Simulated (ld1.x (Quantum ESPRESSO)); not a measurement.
**A PAW potential for terbium, from input to tests**

Aim: build the potential from the settings below, then test how well it stands in for the atom: other configurations, scattering, ghost states and the plane-wave cutoff that it needs.

Program: ld1.x (Quantum ESPRESSO) 7.5. Reference atom: LDA (PW92), scalar-relativistic, spherical and spin-unpolarised. All values are calculated.

### 1 Starting point

The settings as typed:

```
element                 : terbium (Tb, Z = 65)
type                    : PAW
frozen core             : [Kr] 4d10
valence charge          : 19
reference configuration : 4f9 5s2 5p6 5d0 6s2 6p0
partial waves           : 5s (bound): rcut 1.80, rcutus 2.20 bohr; 6s (bound): rcut 1.80, rcutus 2.20 bohr; 5p (bound): rcut 2.10, rcutus 2.20 bohr; 6p (bound, empty): rcut 2.10, rcutus 2.20 bohr; 5d (bound, empty): rcut 2.55, rcutus 3.15 bohr; 5d channel at 0.9 Ry: rcut 2.55, rcutus 3.15 bohr; 4f (bound): rcut 0.85, rcutus 1.10 bohr; 4f channel at 0.35 Ry: rcut 0.85, rcutus 1.10 bohr
local potential         : all-electron potential smoothed inside 1.25 bohr (lloc = -1)
core correction         : Bessel-smoothed model core, default radius (core density twice the valence density)
augmentation charge     : BESSEL, radius 0.65 bohr
```

The nodes and maxima of the atom's own shells, from an earlier all-electron run, set the scale for the radii.

All-electron outer shells of the reference configuration (LDA (PW92), scalar-relativistic, ld1.x):

```
shell  level (eV)  outermost node (bohr)  outermost maximum (bohr)
   4p     -279.78                   0.28                      0.53
   4d     -146.78                   0.26                      0.55
   5s      -47.63                   0.64                      1.18
   5p      -24.95                   0.69                      1.35
   6s       -3.85                   1.60                      3.45
   4f       -3.24                      –                      0.56
   5d       -1.46                   0.78                      2.14
   6p       -1.22                   1.95                      4.83
```

### 2 Generation

Contents of Tb.in:

```
 &input
   title='Tb', zed=65., rel=1, dft='PW', iswitch=3,
   config='[Xe] 4f9 5d0 6s2 6p0',
   nld=4, rlderiv=3.40, eminld=-6.0, emaxld=5.0, deld=0.02
 /
 &inputp
   pseudotype=3, lpaw=.true., tm=.true., lloc=-1, rcloc=1.25,
   nlcc=.true., new_core_ps=.true.,
   which_augfun='BESSEL', rmatch_augfun=0.65,
   file_pseudopw='Tb.UPF', file_wfcaegen='ae.wfc', file_wfcncgen='nc.wfc', file_beta='beta', file_chi='chi', file_wfcusgen='us.wfc'
 /
8
5S  1  0   2.00   0.00  1.80  2.20  0.0
6S  2  0   2.00   0.00  1.80  2.20  0.0
5P  2  1   6.00   0.00  2.10  2.20  0.0
6P  3  1   0.00   0.00  2.10  2.20  0.0
5D  3  2   0.00   0.00  2.55  3.15  0.0
5D  3  2   0.00   0.90  2.55  3.15  0.0
4F  4  3   9.00   0.00  0.85  1.10  0.0
4F  4  3   0.00   0.35  0.85  1.10  0.0
 &test
   configts(1)='4f9 5s2 5p6 5d0 6s2 6p0'
 /
```

Started as:

```
$ ld1.x < Tb.in > Tb.out
```

The output, Tb.out (without the banner and most projector matrices):

```text
     Program LD1 v.7.5
     --------------------------- All-electron run ----------------------------

     Tb
     scalar relativistic calculation

     atomic number is 65.00
     dft =PW   lsd =0 sic =0 latt =0  beta=0.20 tr2=1.0E-14
     Exchange-correlation= PW
                           (   1   4   0   0   0   0   0)
     mesh =1263 r(mesh) =  99.54529 a.u. xmin = -7.00 dx = 0.01250
     1 Ry =  13.60569312 eV, c = 137.03599908

     n l     nl                  e(Ry)          e(Ha)          e(eV)
     1 0     1S 1( 2.00)     -3808.2471     -1904.1235    -51813.8412
     2 0     2S 1( 2.00)      -631.3656      -315.6828     -8590.1670
     2 1     2P 1( 6.00)      -561.2543      -280.6272     -7636.2542
     3 0     3S 1( 2.00)      -139.9930       -69.9965     -1904.7019
     3 1     3P 1( 6.00)      -118.3728       -59.1864     -1610.5442
     4 0     4S 1( 2.00)       -27.6850       -13.8425      -376.6738
     4 1     4P 1( 6.00)       -20.5631       -10.2815      -279.7748
     3 2     3D 1(10.00)       -90.1463       -45.0731     -1226.5027
     5 0     5S 1( 2.00)        -3.5005        -1.7502       -47.6265
     5 1     5P 1( 6.00)        -1.8337        -0.9169       -24.9491
     4 2     4D 1(10.00)       -10.7881        -5.3940      -146.7792
     4 3     4F 1( 9.00)        -0.2380        -0.1190        -3.2385
     5 2     5D 1( 0.00)        -0.1075        -0.0537        -1.4622
     6 0     6S 1( 2.00)        -0.2831        -0.1415        -3.8517
     6 1     6P 1( 0.00)        -0.0897        -0.0448        -1.2200

     final scf error:  3.7E-15 reached in  29 iterations

     Etot =  -23402.431423 Ry,  -11701.215712 Ha, -318406.300275 eV

     Ekin =   25184.069288 Ry,   12592.034644 Ha,  342646.718317 eV
     Encl =  -57209.152294 Ry,  -28604.576147 Ha, -778370.169939 eV
     Eh   =    9118.912658 Ry,    4559.456329 Ha,  124069.127238 eV
     Exc  =    -496.261075 Ry,    -248.130537 Ha,   -6751.975891 eV

     normalization and overlap integrals

     s(1S/1S) =  1.000000  <r> =   0.0215  <r2> =    0.0006  r(max) =   0.0136
     s(2S/2S) =  1.000000  <r> =   0.0916  <r2> =    0.0099  r(max) =   0.0772
     s(2P/2P) =  1.000000  <r> =   0.0809  <r2> =    0.0080  r(max) =   0.0632
     s(3S/3S) =  1.000000  <r> =   0.2396  <r2> =    0.0656  r(max) =   0.2205
     s(3P/3P) =  1.000000  <r> =   0.2383  <r2> =    0.0658  r(max) =   0.2150
     s(4S/4S) =  1.000000  <r> =   0.5417  <r2> =    0.3314  r(max) =   0.5031
     s(4P/4P) =  1.000000  <r> =   0.5740  <r2> =    0.3749  r(max) =   0.5289
     s(3D/3D) =  1.000000  <r> =   0.2166  <r2> =    0.0551  r(max) =   0.1761
     s(5S/5S) =  1.000000  <r> =   1.3257  <r2> =    1.9814  r(max) =   1.1772
     s(5P/5P) =  1.000000  <r> =   1.5751  <r2> =    2.8318  r(max) =   1.3507
     s(4D/4D) =  1.000000  <r> =   0.6241  <r2> =    0.4524  r(max) =   0.5491
     s(4F/4F) =  1.000000  <r> =   0.9095  <r2> =    1.1623  r(max) =   0.5561
     s(5D/5D) =  1.000000  <r> =   3.3709  <r2> =   14.5164  r(max) =   2.1449
     s(6S/6S) =  1.000000  <r> =   4.1057  <r2> =   19.2117  r(max) =   3.4491
     s(6P/6P) =  1.000000  <r> =   5.8576  <r2> =   39.5530  r(max) =   4.8337

     ------------------------ End of All-electron run ------------------------

     --------------------- Generating PAW atomic setup --------------------

      Generating local potential from pseudized AE potential:
      Matching radius rcloc =   1.2500

      Local pseudo, rcloc= 1.253 Estimated cut-off energy=    15.86 Ry

      Computing core charge for nlcc:

       r > 0.79 : true rho core
      Core charge pseudized with two Bessel functions
      Integrated core pseudo-charge :  26.60
      Wfc-us  5S rcutus= 2.227  Estimated cut-off energy=    11.22 Ry
      Wfc-us  6S rcutus= 2.227  Estimated cut-off energy=    22.74 Ry
      Wfc-us  5P rcutus= 2.227  Estimated cut-off energy=    16.83 Ry
      Wfc-us  6P rcutus= 2.227  Estimated cut-off energy=    29.51 Ry
      Wfc-us  5D rcutus= 3.160  Estimated cut-off energy=    11.37 Ry
      Wfc-us  5D rcutus= 3.160  Estimated cut-off energy=    20.10 Ry
      Wfc-us  4F rcutus= 1.106  Estimated cut-off energy=   128.70 Ry
      Wfc-us  4F rcutus= 1.106  Estimated cut-off energy=   133.06 Ry

     Required augmentation: BESSEL   radius:    0.650000
     Suggested rho cutoff for augmentation: 361.26 Ry

     Estimated PAW energy = -713.056174 Ryd

     The PAW screened D coefficients
    12.26474     7.14628     0.00000     0.00000     0.00000     0.00000
     0.00000     0.00000
     7.14628     3.87737     0.00000     0.00000     0.00000     0.00000
     0.00000     0.00000
     0.00000     0.00000     2.60302     1.02408     0.00000     0.00000
     0.00000     0.00000
     0.00000     0.00000     1.02408     0.34619     0.00000     0.00000
     0.00000     0.00000
     0.00000     0.00000     0.00000     0.00000     0.03317     0.22470
     0.00000     0.00000
     0.00000     0.00000     0.00000     0.00000     0.22470     0.26233
     0.00000     0.00000
     0.00000     0.00000     0.00000     0.00000     0.00000     0.00000
    -3.65725    -2.08005
     0.00000     0.00000     0.00000     0.00000     0.00000     0.00000
    -2.08005    -1.17810

     The PAW descreened D coefficients (US)
    -4.25800    -5.53253     0.00000     0.00000     0.00000     0.00000
     0.00000     0.00000
    -5.53253    -3.58305     0.00000     0.00000     0.00000     0.00000
     0.00000     0.00000
     0.00000     0.00000     0.52286    -1.38025     0.00000     0.00000
     0.00000     0.00000
     0.00000     0.00000    -1.38025    -0.76113     0.00000     0.00000
     0.00000     0.00000
     0.00000     0.00000     0.00000     0.00000     4.67866     0.69315
     0.00000     0.00000
     0.00000     0.00000     0.00000     0.00000     0.69315    -4.03067
     0.00000     0.00000
     0.00000     0.00000     0.00000     0.00000     0.00000     0.00000
     8.93972     5.56964
     0.00000     0.00000     0.00000     0.00000     0.00000     0.00000
     5.56964     3.46558

     ------------------- End of pseudopotential generation -------------------

     [... the all-electron block is printed once more ...]


     Computing logarithmic derivative in   3.38510
     Computing logarithmic derivative in   3.38510
     Computing the partial wave expansion
     R is outside the sphere for l=    0 j= 0.00
     R is outside the sphere for l=    0 j= 0.00
     R is outside the sphere for l=    1 j= 0.00
     R is outside the sphere for l=    1 j= 0.00
     R is outside the sphere for l=    2 j= 0.00
     R is outside the sphere for l=    2 j= 0.00
     R is outside the sphere for l=    3 j= 0.00
     R is outside the sphere for l=    3 j= 0.00

     ---------------------- Testing the pseudopotential ----------------------

     Tb
     scalar relativistic calculation

     atomic number is 65.00   valence charge is 19.00
     dft = SLA  PW   NOGX NOGC   lsd =0 sic =0 latt =0  beta=0.20 tr2=1.0E-14
     mesh =1263 r(mesh) =  99.54529 xmin = -7.00 dx = 0.01250

     n l     nl             e AE (Ry)        e PS (Ry)    De AE-PS (Ry)
     4 3     4F   1( 9.00)       -0.23803       -0.23813        0.00010
     1 0     5S   1( 2.00)       -3.50048       -3.50056        0.00008
     2 1     5P   1( 6.00)       -1.83372       -1.83380        0.00008
     3 2     5D   1( 0.00)       -0.10747       -0.10751        0.00004
     2 0     6S   1( 2.00)       -0.28310       -0.28313        0.00003
     3 1     6P   1( 0.00)       -0.08967       -0.08969        0.00003

     eps = 1.9E-15  iter = 12

     Etot =  -23402.431423 Ry,  -11701.215712 Ha, -318406.300275 eV
     Etotps =  -713.056115 Ry,    -356.528058 Ha,   -9701.622682 eV

     Ekin =     494.830713 Ry,     247.415356 Ha,    6732.514824 eV
     Encl =    -956.374224 Ry,    -478.187112 Ha,  -13012.134209 eV
     Ehrt =     244.748300 Ry,     122.374150 Ha,    3329.970260 eV
     Ecxc =    -496.260903 Ry,    -248.130452 Ha,   -6751.973557 eV
     (Ecc =     -99.322059 Ry,     -49.661030 Ha,   -1351.345457 eV)

     ---------------------- End of pseudopotential test ----------------------
```

Run time: 3.2 s. Hardware: 1 thread of Neoverse-V1, shared host. This counts the later configuration tests of the new file too.

Partial waves on a coarse radial grid (AE all-electron, PS pseudo):

```
r (bohr)   4f AE   4f PS
   0.158  0.2478  0.0081
   0.315  0.7813  0.1037
   0.473  1.0392  0.3662
   0.630  1.0486  0.6883
   0.788  0.9530  0.8634
   0.945  0.8304  0.8272
   1.102  0.7110  0.7110
   1.260  0.6043  0.6043
   1.418  0.5132  0.5132
   1.575  0.4372  0.4372
   1.732  0.3737  0.3737
   1.890  0.3205  0.3205
   2.047  0.2764  0.2764
   2.205  0.2391  0.2391
   2.362  0.2080  0.2080
   2.520  0.1816  0.1816
   2.678  0.1592  0.1592
   2.835  0.1402  0.1402
   2.992  0.1239  0.1239
   3.150  0.1099  0.1099
   3.308  0.0977  0.0977
   3.465  0.0872  0.0872
   3.622  0.0780  0.0780
   3.780  0.0699  0.0699
   3.938  0.0628  0.0628
   4.095  0.0565  0.0565
```

[end of part 1 of 2]
